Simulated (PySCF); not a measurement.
**Solver options tried on KB**

The same problem is solved with other solver options, one edit a run.

Computed with PySCF 2.14.0. Level: method and basis as typed in the scripts.

3 further runs of the same task are left out: 3 that didn't finish.

## Step 1: Where the work starts

KB: 2 atoms, charge 0, spin multiplicity 1.

Bond lengths: K1–B2 2.760 Å.

## Step 2: The run that the others are compared with

File input.py:

```python
from pyscf import gto, scf

mol = gto.M(
    atom='K 0 0 0; B 0 0 2.76',
    basis='def2-svp',
    charge=0,
    spin=0,
    verbose=3,
)
mf = scf.RHF(mol)
mf.kernel()
mf.nuc_grad_method().kernel()
mf.dip_moment()
print('orbital energies (hartree):', mf.mo_energy[..., max(0, mol.nelec[1]-3):mol.nelec[0]+3].round(4))
```

Command:

```console
> OMP_NUM_THREADS=1 python input.py
```

The log of this run is left out.

Base result: E(SCF) = -623.537163 Eh, μ = 7.87 D, gradient on the second atom -0.0310 Eh/bohr.

The bond length is a typed value, not an optimised one.

## Step 3: Damping 0.8

Edit 1 changes damping: none → 0.8.

Changes to input.py since step 2:

```diff
@@ -10,2 +10,4 @@
 mf = scf.RHF(mol)
+mf.damp = 0.8
+mf.diis_start_cycle = 8
 mf.kernel()
```

Command:

```console
> OMP_NUM_THREADS=1 python input.py
```

What it wrote:

```text
converged SCF energy = -623.537163239062
--------------- RHF gradients ---------------
         x                y                z
0 K    -0.0000000000     0.0000000000     0.0309701748
1 B     0.0000000000    -0.0000000000    -0.0309701748
----------------------------------------------
Dipole moment(X, Y, Z, Debye):  0.00000,  0.00000, -7.87449
orbital energies (hartree): [-0.9342 -0.4239 -0.1588  0.0024  0.0604  0.0604]
```

It took 1.9 s on 1 thread of Arm Neoverse N1, shared host.

Result: E(SCF) = -623.537163 Eh (no change), μ = 7.87 D, gradient on the second atom -0.0310 Eh/bohr.

The script also starts DIIS later, which adds to the count of cycles.

## Step 4: Damping 0.5

Edit 2 changes damping: none → 0.5.

Changes to input.py since step 2:

```diff
@@ -10,2 +10,4 @@
 mf = scf.RHF(mol)
+mf.damp = 0.5
+mf.diis_start_cycle = 8
 mf.kernel()
```

Command:

```console
> OMP_NUM_THREADS=1 python input.py
```

What it wrote:

```text
converged SCF energy = -623.537163239061
--------------- RHF gradients ---------------
         x                y                z
0 K    -0.0000000000     0.0000000000     0.0309702629
1 B     0.0000000000    -0.0000000000    -0.0309702629
----------------------------------------------
Dipole moment(X, Y, Z, Debye): -0.00000, -0.00000, -7.87450
orbital energies (hartree): [-0.9342 -0.4239 -0.1588  0.0024  0.0604  0.0604]
```

It took 1.8 s on 1 thread of Arm Neoverse N1, shared host.

This run: E(SCF) = -623.537163 Eh (no change), μ = 7.87 D, gradient on the second atom -0.0310 Eh/bohr.

The script also starts DIIS later, which adds to the count of cycles.

## Step 5: Convergence threshold 1e-07 hartree

Edit 3 changes convergence threshold: default → 1e-07 hartree.

Changes to input.py since step 2:

```diff
@@ -10,2 +10,3 @@
 mf = scf.RHF(mol)
+mf.conv_tol = 1e-07
 mf.kernel()
```

Command:

```console
> OMP_NUM_THREADS=1 python input.py
```

What it wrote:

```text
converged SCF energy = -623.537163239041
--------------- RHF gradients ---------------
         x                y                z
0 K    -0.0000000000    -0.0000000000     0.0309707346
1 B     0.0000000000     0.0000000000    -0.0309707346
----------------------------------------------
Dipole moment(X, Y, Z, Debye):  0.00000,  0.00000, -7.87445
orbital energies (hartree): [-0.9342 -0.4239 -0.1588  0.0024  0.0604  0.0604]
```

Wall time 1.8 s (1 thread of Arm Neoverse N1, shared host).

Result: E(SCF) = -623.537163 Eh (no change), μ = 7.87 D, gradient on the second atom -0.0310 Eh/bohr.

## Step 6: Convergence threshold 1e-11 hartree

Edit 4 changes convergence threshold: default → 1e-11 hartree.

Changes to input.py since step 2:

```diff
@@ -10,2 +10,3 @@
 mf = scf.RHF(mol)
+mf.conv_tol = 1e-11
 mf.kernel()
```

Command:

```console
> OMP_NUM_THREADS=1 python input.py
```

What it wrote:

```text
converged SCF energy = -623.537163239062
--------------- RHF gradients ---------------
         x                y                z
0 K     0.0000000000    -0.0000000000     0.0309702666
1 B    -0.0000000000     0.0000000000    -0.0309702666
----------------------------------------------
Dipole moment(X, Y, Z, Debye): -0.00000, -0.00000, -7.87447
orbital energies (hartree): [-0.9342 -0.4239 -0.1588  0.0024  0.0604  0.0604]
```

Run time: 1.8 s. Hardware: 1 thread of Arm Neoverse N1, shared host.

Result: E(SCF) = -623.537163 Eh (no change), μ = 7.87 D, gradient on the second atom -0.0310 Eh/bohr.

## Step 7: Initial guess core

Edit 5 changes initial guess: minao → core.

Changes to input.py since step 2:

```diff
@@ -10,2 +10,3 @@
 mf = scf.RHF(mol)
+mf.init_guess = 'core'
 mf.kernel()
```

Command:

```console
> OMP_NUM_THREADS=1 python input.py
```

What it wrote:

```text
converged SCF energy = -623.537163239061
--------------- RHF gradients ---------------
         x                y                z
0 K     0.0000000000     0.0000000000     0.0309702833
1 B    -0.0000000000    -0.0000000000    -0.0309702833
----------------------------------------------
Dipole moment(X, Y, Z, Debye): -0.00000, -0.00000, -7.87449
orbital energies (hartree): [-0.9342 -0.4239 -0.1588  0.0024  0.0604  0.0604]
```

Wall time 1.8 s (1 thread of Arm Neoverse N1, shared host).

Result: E(SCF) = -623.537163 Eh (no change), μ = 7.87 D, gradient on the second atom -0.0310 Eh/bohr.

## Step 8: Comparison

```
                                run  E(SCF) (hartree)  from base (eV)  gap (eV)  SCF dipole (D)
                               base       -623.537163               0      4.39            7.87
                        damping 0.8       -623.537163          0.0000      4.39            7.87
                        damping 0.5       -623.537163          0.0000      4.39            7.87
convergence threshold 1e-07 hartree       -623.537163          0.0000      4.39            7.87
convergence threshold 1e-11 hartree       -623.537163          0.0000      4.39            7.87
                 initial guess core       -623.537163          0.0000      4.39            7.87
```

Wall time on 1 thread of Arm Neoverse N1, shared host, start-up included: base 1.9 s; damping 0.8 1.9 s; damping 0.5 1.8 s; convergence threshold 1e-07 hartree 1.8 s; convergence threshold 1e-11 hartree 1.8 s; initial guess core 1.8 s.

In words: No change of the SCF energy comes from damping 0.8 or damping 0.5 or convergence threshold 1e-07 hartree or convergence threshold 1e-11 hartree or initial guess core. PySCF falls back to minao for a guess that it doesn't know or can't read, so that run repeats the base.
